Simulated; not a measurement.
Molecular dynamics of Si$_{8}$HO$_{17}$

input.yaml

```yaml
crystal:
  lattice:
    - [5.892604, 0.0, 0.0]
    - [0.0, 5.329, 0.0]
    - [0.0, 0.0, 16.750028]
  atoms:
    - { symbol: Si, position: [0.0, 0.0, 0.0597014] }
    - { symbol: Si, position: [0.5, 0.25, 0.0597014] }
    - { symbol: O, position: [0.00127449, -0.0014042, 0.16333196] }
    - { symbol: O, position: [0.1939, 0.25, 0.0597014] }
    - { symbol: O, position: [0.49935809, -0.00133005, 0.12492144] }
    - { symbol: O, position: [0.8061, 0.25, 0.0597014] }
    - { symbol: Si, position: [0.50075203, 0.00136718, 0.24246321] }
    - { symbol: Si, position: [0.00247023, 0.2499706, 0.2427035] }
    - { symbol: O, position: [0.48767346, 0.01541581, 0.35056649] }
    - { symbol: O, position: [0.69121568, 0.24986675, 0.2342336] }
    - { symbol: O, position: [0.9978073, 0.00185949, 0.30410688] }
    - { symbol: O, position: [0.30842802, 0.2498906, 0.23294025] }
    - { symbol: Si, position: [0.0, 0.5, 0.0597014] }
    - { symbol: Si, position: [0.5, 0.75, 0.0597014] }
    - { symbol: O, position: [0.00125607, 0.50138103, 0.16332511] }
    - { symbol: O, position: [0.1939, 0.75, 0.0597014] }
    - { symbol: O, position: [0.49934511, 0.50138968, 0.12521142] }
    - { symbol: O, position: [0.8061, 0.75, 0.0597014] }
    - { symbol: Si, position: [0.50081616, 0.49862261, 0.24152337] }
    - { symbol: Si, position: [-0.00263409, 0.75004508, 0.24467821] }
    - { symbol: O, position: [0.4871715, 0.48433487, 0.35025136] }
    - { symbol: O, position: [0.69048561, 0.75008347, 0.23641836] }
    - { symbol: O, position: [0.9977681, 0.4981564, 0.30406894] }
    - { symbol: O, position: [0.31149779, 0.7500229, 0.24148451] }
    - { symbol: O, position: [0.6009849, 0.25205754, 0.37619168] }
    - { symbol: H, position: [0.54721684, 0.25090342, 0.43192448] }
magnetization:
  spin_polarized: true
basis:
  ecutwfc: 420.0
kpoints:
  mp_grid: { grid: [2, 2, 1] }
hamiltonian:
  xc: pbe
  dispersion: d3bj
  pseudopotentials: { kind: paw, paw: { folder: soft_1 } }
scf:
  occupations: { method: fermi_dirac, width: 0.02 }
  lower_state_search: "off"
md:
  timestep: 0.75
  n_steps: 260
  ensemble: nvt_nose_hoover
  temperature: 700.0
  initial_velocities: maxwell_boltzmann
  seed: 527466
  nose_hoover: { tau: 50.0, chain_length: 5 }
  constraints: [{ sites: [0, 1, 3, 5, 12, 13, 15, 17] }]
```

Run as:

```bash
$ dft run input.yaml --threads 2 --pin off --max-ram 5120MiB --backend cpu --events-out ev --progress --plain --runs-dir out
```

It starts from a relaxed structure.

Output, in part (step lines):

```
md step     0: t =     0.00 fs  T =   700.0 K  F+E_penalty+E_count = -14757.46001159 eV  E_kin = 1.628676 eV  conserved = -14755.83133560 eV  (16 SCF iters)
[... lines left out ...]
```

The steps, from the saved trajectory:

| time (fs) | T (K) | potential energy less start (eV) | conserved less start (meV/atom) |
| --- | --- | --- | --- |
| 0 | 700 | 0.000 | 0.00 |
| 6 | 425 | 0.647 | 0.20 |
| 12 | 249 | 1.065 | 0.21 |
| 18 | 375 | 0.789 | 0.09 |
| 24 | 375 | 0.831 | 0.13 |
| 30 | 293 | 1.071 | 0.26 |
| 36 | 388 | 0.905 | 0.19 |
| 42 | 441 | 0.861 | 0.08 |
| 48 | 382 | 1.071 | 0.10 |
| 54 | 349 | 1.213 | 0.26 |
| 60 | 461 | 1.013 | 0.17 |
| 66 | 362 | 1.297 | 0.17 |
| 72 | 382 | 1.289 | 0.14 |
| 78 | 580 | 0.884 | 0.14 |
| 84 | 508 | 1.116 | 0.27 |
| 90 | 500 | 1.183 | 0.10 |
| 96 | 495 | 1.250 | 0.09 |
| 102 | 490 | 1.327 | 0.23 |
| 108 | 484 | 1.408 | 0.33 |
| 114 | 439 | 1.571 | 0.29 |
| 120 | 590 | 1.282 | 0.09 |
| 126 | 675 | 1.164 | 0.05 |
| 132 | 518 | 1.604 | 0.32 |
| 138 | 519 | 1.659 | 0.34 |
| 144 | 593 | 1.544 | 0.24 |
| 150 | 709 | 1.339 | 0.18 |
| 156 | 689 | 1.447 | 0.38 |
| 162 | 865 | 1.094 | 0.31 |
| 168 | 946 | 0.948 | 0.28 |
| 174 | 986 | 0.869 | -0.02 |
| 180 | 1009 | 0.827 | 0.36 |
| 186 | 1227 | 0.261 | -0.58 |
| 192 | 887 | 1.009 | 0.40 |

The run went to its last step. The conserved energy stayed within 1 meV per atom of its start (net change -0.47 meV per atom), so there is no drift, though single steps change it by up to 30 meV in the whole system, a sign of fast motions only just resolved. A run of 0.2 ps of so small a system gives no equilibrium averages. Limits of this set-up: coarse k mesh, thin slab, slab without dipole correction.

Mean squared displacements from the first frame to the last: Si 0.04 Å², O 0.15 Å², H 1.32 Å².

Last frame:

```xyz
26
Lattice="5.8926 0.0000 0.0000 0.0000 5.3290 0.0000 0.0000 0.0000 16.7500" Properties=species:S:1:pos:R:3
Si 0.000 0.000 1.000
Si 2.946 1.332 1.000
O 0.113 -0.022 2.708
O 1.143 1.332 1.000
O 3.012 -0.077 2.124
O 4.750 1.332 1.000
Si 2.892 -0.034 4.188
Si -0.002 1.308 4.102
O 2.549 -0.260 6.069
O 3.983 1.333 4.124
O 5.994 0.006 5.085
O 1.818 1.423 4.335
Si 0.000 2.664 1.000
Si 2.946 3.997 1.000
O 0.023 2.661 2.744
O 1.143 3.997 1.000
O 2.995 2.665 1.914
O 4.750 3.997 1.000
Si 3.096 2.702 4.590
Si 0.078 3.969 4.051
O 3.179 3.025 6.172
O 4.142 3.983 4.130
O 5.861 2.659 5.035
O 1.795 3.954 3.962
O 3.339 0.367 7.014
H 2.994 2.312 6.675
```

The run took 25 min on 2 threads of Arm Neoverse V2, with other jobs on the host, peak memory 0.99 GiB.
